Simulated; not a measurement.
**interstitial Na in Y: molecular dynamics**

Aim: see whether the interstitial stays in its void or moves on. The start is relaxed first. Runs: 300 steps of 2 fs under a Langevin thermostat at 1200 K; 300 steps of 3 fs under a Langevin thermostat at 1680 K. The host cell (hcp) has 16 atoms; the extra atom is the last.

All numbers below are computed with an electronic-structure code (DFT PBE, plane waves, PAW, scalar-relativistic, no spin polarisation).

## (1) The starting structure

The cell holds 17 atoms (NaY16): a = 7.300 Å, b = 6.322 Å, c = 11.468 Å, α = 90.00°, β = 90.00°, γ = 90.00°.

The coordinates stand in the first input below.

## (2) Preparing the start

Input file input.yaml:

```yaml
accuracy: low
crystal:
  lattice:
    - [-3.65, -6.321985, 0.0]
    - [5.475, -3.160993, 0.0]
    - [0.0, 0.0, 11.4683]
  atoms:
    - { symbol: "Y", position: [0.75, 0.5, 0.0] }
    - { symbol: "Y", position: [0.5, 0.3333333, 0.25] }
    - { symbol: "Y", position: [0.75, 0.5, 0.5] }
    - { symbol: "Y", position: [0.5, 0.3333333, 0.75] }
    - { symbol: "Y", position: [0.5, 0.0, 0.0] }
    - { symbol: "Y", position: [0.25, 0.8333333, 0.25] }
    - { symbol: "Y", position: [0.5, 0.0, 0.5] }
    - { symbol: "Y", position: [0.25, 0.8333333, 0.75] }
    - { symbol: "Y", position: [0.25, 0.5, 0.0] }
    - { symbol: "Y", position: [0.0, 0.3333333, 0.25] }
    - { symbol: "Y", position: [0.25, 0.5, 0.5] }
    - { symbol: "Y", position: [0.0, 0.3333333, 0.75] }
    - { symbol: "Y", position: [0.0, 0.0, 0.0] }
    - { symbol: "Y", position: [0.75, 0.8333333, 0.25] }
    - { symbol: "Y", position: [0.0, 0.0, 0.5] }
    - { symbol: "Y", position: [0.75, 0.8333333, 0.75] }
    - { symbol: Na, position: [0.756147, 0.5016068, 0.6989467] }
basis:
  ecutwfc: 420.0
kpoints:
  mp_grid: { grid: [2, 2, 1] }
hamiltonian:
  xc: pbe
scf:
  occupations: { method: fermi_dirac, width: 0.1 }
  lower_state_search: "off"
relax:
  f_tol: 0.08
  max_steps: 25
  adjacent_minimum: "off"
```

Launch:

```console
dft run input.yaml --threads 2 --pin off --max-ram 5120MiB --backend cpu --events-out ev --progress --plain --runs-dir out
```

Standard output, shortened:

```text
Warning: RAYON_NUM_THREADS=2 ignored (pool sized by the plan → 2); use --threads N
[...]
Pseudopotentials: kind: paw
Pseudopotential: Y, paw, valence charge 11, recommended cutoff 420 eV (normal), Y.paw
Pseudopotential: Na, paw, valence charge 9, recommended cutoff 420 eV (normal), Na.paw
Functional definition: PBE
[...]
Crystal: 17 atoms, lattice volume = 529.268 Å³
Basis set: ecut = 420 eV, 10335 PW (Γ), exchange–correlation on 100×90×160 points (8 copies of the dense FFT grid, shifted against one another)
Bands: 111, of which v1, the nominal top of the filled ones, is band 93 counted from 1 (92 counted from 0)
Symmetry: 1 space group operations
Space group: P1 (ITA 1), of the structure as read, at distance tolerance 8.1e-5 Å
k-points: 4
[...]
SCF iter   1: F=—  HF=-63057.890515 eV  |F-HF|=—  |Δ(HF+E_count)|=         —  Δρ=1.33e-2  dr2=2.05e1  ethr=1.77e-3  ⟨swp⟩=12.2  Hψ=2110  notcnv=0
[...]
relax step   1: F+E_penalty+E_count = -63057.14025506 eV  Δ(F+E_penalty+E_count) = +0.000e0 eV  max|allowed force component| = 4.639e0 eV/Å  Δτ_max = 0.0000 Å  (6 SCF iters, dr2 threshold 1.00e-4 eV, accepted)
[...]
relax step   5: F+E_penalty+E_count = -63062.09187402 eV  Δ(F+E_penalty+E_count) = -1.862e-1 eV  max|allowed force component| = 2.960e-1 eV/Å  Δτ_max = 0.2000 Å  (6 SCF iters, dr2 threshold 1.37e-5 eV, accepted)
[...]
relax step   6: F+E_penalty+E_count = -63062.18048432 eV  Δ(F+E_penalty+E_count) = -8.861e-2 eV  max|allowed force component| = 1.796e-1 eV/Å  Δτ_max = 0.2000 Å  (7 SCF iters, dr2 threshold 8.21e-6 eV, accepted)
```

## (3) The output, continued: start relaxed

Output, continued:

```text
preconditioner: auto → Kerker (q_TF=auto, 2.290 Å⁻¹)  [metal: Δε(μ)=0.013 eV  Ē_g=2.015 eV  σ=0.100 eV  W_gap=0.03  n_scr=116 (ndim 8)  ℏωp=11.3 eV  f_vac=0.000  D(μ)=27.84/eV (n_scr^D=266)]
relax step   7: F+E_penalty+E_count = -63062.25489406 eV  Δ(F+E_penalty+E_count) = -7.441e-2 eV  max|allowed force component| = 1.970e-1 eV/Å  Δτ_max = 0.1952 Å  (6 SCF iters, dr2 threshold 1.19e-5 eV, accepted)
preconditioner: auto → Kerker (q_TF=auto, 2.290 Å⁻¹)  [metal: Δε(μ)=0.008 eV  Ē_g=2.012 eV  σ=0.100 eV  W_gap=0.02  n_scr=116 (ndim 8)  ℏωp=11.3 eV  f_vac=0.000  D(μ)=27.71/eV (n_scr^D=258)]
relax step   8: F+E_penalty+E_count = -63062.33250976 eV  Δ(F+E_penalty+E_count) = -7.762e-2 eV  max|allowed force component| = 2.016e-1 eV/Å  Δτ_max = 0.1952 Å  (7 SCF iters, dr2 threshold 1.43e-5 eV, accepted)
preconditioner: auto → Kerker (q_TF=auto, 2.290 Å⁻¹)  [metal: Δε(μ)=0.009 eV  Ē_g=2.006 eV  σ=0.100 eV  W_gap=0.02  n_scr=116 (ndim 8)  ℏωp=11.3 eV  f_vac=0.000  D(μ)=27.59/eV (n_scr^D=258)]
relax step   9: F+E_penalty+E_count = -63062.40658223 eV  Δ(F+E_penalty+E_count) = -7.407e-2 eV  max|allowed force component| = 1.440e-1 eV/Å  Δτ_max = 0.1941 Å  (6 SCF iters, dr2 threshold 4.06e-5 eV, accepted)
preconditioner: auto → Kerker (q_TF=auto, 2.290 Å⁻¹)  [metal: Δε(μ)=0.029 eV  Ē_g=2.005 eV  σ=0.100 eV  W_gap=0.07  n_scr=116 (ndim 8)  ℏωp=11.3 eV  f_vac=0.000  D(μ)=27.32/eV (n_scr^D=254)]
relax step  10: F+E_penalty+E_count = -63062.47328618 eV  Δ(F+E_penalty+E_count) = -6.670e-2 eV  max|allowed force component| = 1.463e-1 eV/Å  Δτ_max = 0.1950 Å  (6 SCF iters, dr2 threshold 1.06e-5 eV, accepted)
preconditioner: auto → Kerker (q_TF=auto, 2.290 Å⁻¹)  [metal: Δε(μ)=0.035 eV  Ē_g=2.003 eV  σ=0.100 eV  W_gap=0.09  n_scr=116 (ndim 8)  ℏωp=11.3 eV  f_vac=0.000  D(μ)=27.12/eV (n_scr^D=254)]
relax step  11: F+E_penalty+E_count = -63062.52851832 eV  Δ(F+E_penalty+E_count) = -5.523e-2 eV  max|allowed force component| = 6.648e-2 eV/Å  Δτ_max = 0.1951 Å  (6 SCF iters, dr2 threshold 1.09e-5 eV, accepted)
preconditioner: auto → Kerker (q_TF=auto, 2.290 Å⁻¹)  [metal: Δε(μ)=0.017 eV  Ē_g=2.002 eV  σ=0.100 eV  W_gap=0.04  n_scr=116 (ndim 8)  ℏωp=11.3 eV  f_vac=0.000  D(μ)=27.01/eV (n_scr^D=254)]
relax step  12: F+E_penalty+E_count = -63062.52852630 eV  Δ(F+E_penalty+E_count) = -7.981e-6 eV  max|allowed force component| = 6.617e-2 eV/Å  Δτ_max = 0.0000 Å  (4 SCF iters, accepted)
preconditioner: auto → Kerker (q_TF=auto, 2.290 Å⁻¹)  [metal: Δε(μ)=0.035 eV  Ē_g=2.005 eV  σ=0.100 eV  W_gap=0.09  n_scr=116 (ndim 8)  ℏωp=11.3 eV  f_vac=0.000  D(μ)=26.79/eV (n_scr^D=242)]
relax step  13: F+E_penalty+E_count = -63062.54617664 eV  Δ(F+E_penalty+E_count) = -1.765e-2 eV  max|allowed force component| = 9.868e-2 eV/Å  Δτ_max = 0.1764 Å  (8 SCF iters, accepted)
preconditioner: auto → Kerker (q_TF=auto, 2.290 Å⁻¹)  [metal: Δε(μ)=0.019 eV  Ē_g=2.005 eV  σ=0.100 eV  W_gap=0.05  n_scr=116 (ndim 8)  ℏωp=11.3 eV  f_vac=0.000  D(μ)=26.05/eV (n_scr^D=242)]
relax step  14: F+E_penalty+E_count = -63062.55449537 eV  Δ(F+E_penalty+E_count) = -8.319e-3 eV  max|allowed force component| = 5.564e-2 eV/Å  Δτ_max = 0.1015 Å  (6 SCF iters, dr2 threshold 9.65e-6 eV, accepted)
preconditioner: auto → Kerker (q_TF=auto, 2.290 Å⁻¹)  [metal: Δε(μ)=0.023 eV  Ē_g=2.005 eV  σ=0.100 eV  W_gap=0.06  n_scr=116 (ndim 8)  ℏωp=11.3 eV  f_vac=0.000  D(μ)=26.15/eV (n_scr^D=242)]
relax step  15: F+E_penalty+E_count = -63062.55449737 eV  Δ(F+E_penalty+E_count) = -1.997e-6 eV  max|allowed force component| = 5.555e-2 eV/Å  Δτ_max = 0.0000 Å  (3 SCF iters, accepted)
Free energy (F): -63062.554497 eV
[...]
Harris-Foulkes:  -63062.554497 eV  (|F-HF|=2.17e-8)
Internal energy: -63061.689507 eV  (E = F + TS)
E sigma→0 (E₀):  -63062.122002 eV
Entropy (-TS):   -0.864990 eV (-50.882 meV/atom)
Fermi energy:    9.539402 eV
--- Per-component energies (eV) ---
  E_band       = -2084.059422
  E_kinetic    = 5005.963237
  E_local      = -11055.701278  (includes V_loc(G=0)·N_el)
  E_nonlocal   = 920.337652
  E_hartree    = 3585.094680
  E_xc         = -2809.721652
  E_vxc        = -3231.906136  (∫ρ·V_xc dr)
  E_paw        = -45469.717037  (= ΣΔE_a)
  E_vpaw       = -892.942120  (= ΣTr[D̂ρ^β])
  E_aug_tail   = 0.000016  (compensation charges beyond the density's cutoff)
  E_ewald      = -13237.945124
  E_smearing   = -0.864990  (= −TS)
  E_closure    = -0.000000  (closes the sum)
  Σ components = -63062.554497   (vs F -63062.554497, Δ=0.00e0)
--- Forces (eV/Å), atoms counted from 1 ---
  atom   1  Y      0.02094250     0.00004467     0.00293860
  atom   2  Y      0.02039226     0.01483570     0.02186238
  atom   3  Y     -0.02262914    -0.00474611    -0.00739958
  atom   4  Y      0.01022133    -0.00887639    -0.02662509
  atom   5  Y     -0.00767560     0.02070419     0.05555034
  atom   6  Y      0.00813038     0.00087974    -0.02144617
  atom   7  Y      0.00920082    -0.00910183    -0.01473263
  atom   8  Y      0.01130510     0.00648911     0.00575504
  atom   9  Y     -0.01635162    -0.01427083     0.01150486
  atom  10  Y     -0.02067017     0.01092431    -0.00131789
  atom  11  Y      0.00959332    -0.00900766    -0.02129948
  atom  12  Y      0.01417861     0.02881143    -0.01483431
  atom  13  Y     -0.00442669    -0.00704925     0.01310569
  atom  14  Y      0.00826636    -0.01453769     0.00442751
  atom  15  Y      0.01204345     0.00766009    -0.01150207
  atom  16  Y     -0.02062555    -0.02516599    -0.01744193
  atom  17  Na    -0.03189733     0.00239359     0.02146116
  max |Σ_I F_I| component: 1.29e-5 eV/Å
--- Relaxed structure (15 steps of the walk, 15 accepted, 0 SCFs on fresh bases) ---
  F+E_penalty+E_count = -63062.55449737 eV   max|allowed force component| = 5.555e-2 eV/Å
  atoms:
    - { symbol: Y, position: [0.7446013557334872, 0.48196112011276626, -0.015286525115899865] }
    - { symbol: Y, position: [0.47488844580589096, 0.3115326566196318, 0.23968372080120964] }
    - { symbol: Y, position: [0.7016073105555676, 0.4932180373544049, 0.45376348214739054] }
    - { symbol: Y, position: [0.520248386756851, 0.35969666880884144, 0.7276504335384272] }
    - { symbol: Y, position: [0.46293067171229907, 0.027195847405058593, -0.0021563734841391143] }
    - { symbol: Y, position: [0.22543901413296685, 0.8278487418041984, 0.2741398856381438] }
    - { symbol: Y, position: [0.4885070150340184, -0.018019923484184186, 0.5094219899817043] }
    - { symbol: Y, position: [0.2556103587449435, 0.800578078925688, 0.7530609279929359] }
    - { symbol: Y, position: [0.2608654254238725, 0.5307038188283695, 0.015086966464688625] }
    - { symbol: Y, position: [-0.02127547000651156, 0.3310925194497169, 0.23944660505609755] }
    - { symbol: Y, position: [0.23946706212475122, 0.46271957664095115, 0.49044406969168447] }
    - { symbol: Y, position: [0.09024220274313755, 0.25740259196791787, 0.796153072777366] }
    - { symbol: Y, position: [-0.010607028168994231, -0.032198075413383355, 0.022381957008273404] }
    - { symbol: Y, position: [0.7183024245777409, 0.8279066475004271, 0.24010829626156804] }
    - { symbol: Y, position: [-0.03327798578984199, 0.023959908231763673, 0.5138005687356697] }
    - { symbol: Y, position: [0.7295741288118749, 0.9120958021990578, 0.7812201749034904] }
    - { symbol: Na, position: [0.9090236818079471, 0.5705791830487754, 0.6600274476013906] }
```

Wall time 63 s (2 threads of Intel Xeon Platinum 8488C (Sapphire Rapids), shared host); peak memory 1.1 GiB.

The steps of the relaxation:

| step | energy from step 1 (eV/cell) | largest force component (eV/Å) |
| --- | --- | --- |
| 1 | 0.0000 | 4.6387 |
| 2 | -2.8640 | 2.5968 |
| 3 | -4.2619 | 1.2508 |
| 4 | -4.7655 | 0.3829 |
| 5 | -4.9516 | 0.2960 |
| 6 | -5.0402 | 0.1796 |
| 7 | -5.1146 | 0.1969 |
| 8 | -5.1923 | 0.2016 |
| 9 | -5.2663 | 0.1440 |
| 10 | -5.3330 | 0.1463 |
| 11 | -5.3883 | 0.0665 |
| 12 | -5.3883 | 0.0662 |
| 13 | -5.4059 | 0.0987 |
| 14 | -5.4142 | 0.0556 |
| 15 | -5.4142 | 0.0556 |

Step 1 is the start. Steps 12, 15 solve the same geometry again.

The atom that moved most is Na17, by 1.28 Å.

## (4) Run 1

300 steps of 2 fs under a Langevin thermostat at 1200 K, from the relaxed start.

Input file input.yaml:

```yaml
accuracy: low
crystal:
  lattice:
    - [-3.65, -6.321985, 0.0]
    - [5.475, -3.160993, 0.0]
    - [0.0, 0.0, 11.4683]
  atoms:
    - { symbol: "Y", position: [0.74460136, 0.48196112, -0.01528653] }
    - { symbol: "Y", position: [0.47488845, 0.31153266, 0.23968372] }
    - { symbol: "Y", position: [0.70160731, 0.49321804, 0.45376348] }
    - { symbol: "Y", position: [0.52024839, 0.35969667, 0.72765043] }
    - { symbol: "Y", position: [0.46293067, 0.02719585, -0.00215637] }
    - { symbol: "Y", position: [0.22543901, 0.82784874, 0.27413989] }
    - { symbol: "Y", position: [0.48850702, -0.01801992, 0.50942199] }
    - { symbol: "Y", position: [0.25561036, 0.80057808, 0.75306093] }
    - { symbol: "Y", position: [0.26086543, 0.53070382, 0.01508697] }
    - { symbol: "Y", position: [-0.02127547, 0.33109252, 0.23944661] }
    - { symbol: "Y", position: [0.23946706, 0.46271958, 0.49044407] }
    - { symbol: "Y", position: [0.0902422, 0.25740259, 0.79615307] }
    - { symbol: "Y", position: [-0.01060703, -0.03219808, 0.02238196] }
    - { symbol: "Y", position: [0.71830242, 0.82790665, 0.2401083] }
    - { symbol: "Y", position: [-0.03327799, 0.02395991, 0.51380057] }
    - { symbol: "Y", position: [0.72957413, 0.9120958, 0.78122017] }
    - { symbol: Na, position: [0.90902368, 0.57057918, 0.66002745] }
basis:
  ecutwfc: 420.0
kpoints:
  mp_grid: { grid: [2, 2, 1] }
hamiltonian:
  xc: pbe
scf:
  occupations: { method: fermi_dirac, width: 0.1 }
  lower_state_search: "off"
md:
  timestep: 2
  n_steps: 300
  ensemble: nvt_langevin
  temperature: 1200.0
  initial_velocities: maxwell_boltzmann
  seed: 287716
  friction: 0.02
```

Launch:

```console
dft run input.yaml --threads 2 --pin off --max-ram 5120MiB --backend cpu --events-out ev --progress --plain --runs-dir out
```

Standard output, shortened:

```text
Warning: md: disabling space-group detection — thermal motion breaks the input geometry's symmetry, so no spatial operation reduces the k-mesh or symmetrises the density; time reversal is kept, so that k and −k are solved as one point where they differ and the mesh holds both, and exact [...]
Warning: RAYON_NUM_THREADS=2 ignored (pool sized by the plan → 2); use --threads N
[...]
[... 3 set-up lines as earlier in the session ...]
[...]
md step    10: t =    20.00 fs  T =   831.0 K  F+E_penalty+E_count = -63062.22386634 eV  E_kin = 1.826111 eV  (8 SCF iters)
[...]
md step    20: t =    40.00 fs  T =   771.1 K  F+E_penalty+E_count = -63061.83521069 eV  E_kin = 1.694445 eV  (7 SCF iters)
[...]
md step    30: t =    60.00 fs  T =  1093.0 K  F+E_penalty+E_count = -63061.52981402 eV  E_kin = 2.401791 eV  (8 SCF iters)
[...]
md step    38: t =    76.00 fs  T =  1097.5 K  F+E_penalty+E_count = -63061.04356530 eV  E_kin = 2.411616 eV  (6 SCF iters)
md step    39: t =    78.00 fs  T =  1067.8 K  F+E_penalty+E_count = -63060.97681798 eV  E_kin = 2.346493 eV  (6 SCF iters)
```

## (5) More of the same log: dynamics from the start

Output, continued, shortened:

```text
md step    40: t =    80.00 fs  T =  1104.8 K  F+E_penalty+E_count = -63060.90192483 eV  E_kin = 2.427718 eV  (8 SCF iters)
[...]
md step    63: t =   126.00 fs  T =   907.8 K  F+E_penalty+E_count = -63059.80989441 eV  E_kin = 1.994926 eV  (6 SCF iters)
[...]
md step    86: t =   172.00 fs  T =   771.8 K  F+E_penalty+E_count = -63059.57409215 eV  E_kin = 1.695943 eV  (6 SCF iters)
[...]
  atom   3  Y      0.09849378     0.74792921    -0.17355655
  atom   4  Y     -0.67407934    -0.00485888    -0.70915436
  atom   5  Y     -1.17854469     0.46229098    -0.24555856
  atom   6  Y      0.26402540    -0.94963665    -0.91155747
  atom   7  Y      0.54519690    -0.27235200     0.05719092
  atom   8  Y     -0.21247295     0.28489523     0.23768766
[...]
--- MD trajectory: 300 steps, t = 0.0 → 600.0 fs ---
  final state: T = 797.4 K   F+E_penalty+E_count = -63060.24604652 eV   E_kin = 1.752174 eV
```

It took 20 min on 2 threads of Intel Xeon Platinum 8488C (Sapphire Rapids), shared host; peak memory 1.1 GiB.

## (6) The trajectory

The trajectory, every 12 steps (energies from step 0); msd is the mean square displacement from the start, the centre of mass held:

| time (fs) | T (K) | potential energy change (meV/atom) | msd Na (Å²) | msd Y (Å²) |
| --- | --- | --- | --- | --- |
| 0.0 | 1129 | 0.0 | 0.000 | 0.000 |
| 24.0 | 781 | 24.9 | 0.041 | 0.013 |
| 48.0 | 883 | 49.1 | 0.101 | 0.032 |
| 72.0 | 1015 | 80.9 | 0.169 | 0.061 |
| 96.0 | 893 | 123.4 | 0.330 | 0.098 |
| 120.0 | 958 | 155.1 | 0.462 | 0.132 |
| 144.0 | 1165 | 172.5 | 0.371 | 0.175 |
| 168.0 | 804 | 178.0 | 0.387 | 0.194 |
| 192.0 | 904 | 161.0 | 0.331 | 0.183 |
| 216.0 | 1146 | 131.9 | 0.550 | 0.161 |
| 240.0 | 1210 | 130.8 | 0.587 | 0.165 |
| 264.0 | 1158 | 142.9 | 0.414 | 0.172 |
| 288.0 | 1112 | 158.5 | 0.421 | 0.193 |
| 312.0 | 1177 | 156.4 | 0.422 | 0.218 |
| 336.0 | 1019 | 143.7 | 0.439 | 0.221 |
| 360.0 | 839 | 136.2 | 0.421 | 0.223 |
| 384.0 | 952 | 115.6 | 0.417 | 0.222 |
| 408.0 | 1140 | 114.4 | 0.427 | 0.221 |
| 432.0 | 955 | 131.9 | 0.601 | 0.220 |
| 456.0 | 1000 | 134.0 | 0.686 | 0.227 |
| 480.0 | 1052 | 136.6 | 0.505 | 0.239 |
| 504.0 | 1271 | 136.0 | 0.406 | 0.245 |
| 528.0 | 1303 | 119.0 | 0.493 | 0.218 |
| 552.0 | 1081 | 104.9 | 0.391 | 0.186 |
| 576.0 | 621 | 116.5 | 0.332 | 0.188 |
| 600.0 | 797 | 135.8 | 0.527 | 0.205 |

time (fs), T (K) and a bar:
```
      0.0       1129 #######################
     26.0        818 ##########
     52.0        973 ################
     78.0       1068 ####################
    104.0        781 ########
    130.0        950 ###############
    156.0       1131 #######################
    182.0        814 #########
    208.0       1012 ##################
    234.0       1024 ###################
    260.0       1089 #####################
    286.0       1158 ########################
    314.0       1243 ############################
    340.0       1115 ######################
    366.0        817 ##########
    392.0        831 ##########
    418.0       1039 ###################
    444.0       1092 #####################
    470.0        931 ##############
    496.0       1290 ##############################
    522.0       1127 #######################
    548.0       1229 ###########################
    574.0        595 
    600.0        797 #########
```

Pair distribution over the second half of the run:

```
r (Å)  g Y–Y  g Y–Na
 0.68   0.00    0.00
 0.84   0.00    0.00
 1.00   0.00    0.00
 1.16   0.00    0.00
 1.32   0.00    0.00
 1.48   0.00    0.00
 1.64   0.00    0.00
 1.80   0.00    0.00
 1.96   0.00    0.00
 2.12   0.00    0.00
 2.28   0.00    0.00
 2.44   0.00    0.00
 2.60   0.00    0.33
 2.76   0.00    2.47
 2.92   0.46    1.98
 3.08   1.08    2.05
```

First peaks of g(r) (not always the tallest), and, where a minimum follows, the mean number of second-named atoms round a first-named one up to the next minimum:

```csv
pair,peak (Å),height,minimum (Å),neighbours
Y–Na,2.76,2.5,-,-
```

Maxima of the velocity power spectrum (cm⁻¹, relative height; resolution about 110 cm⁻¹): 80 (100).

[end of part 1 of 2]
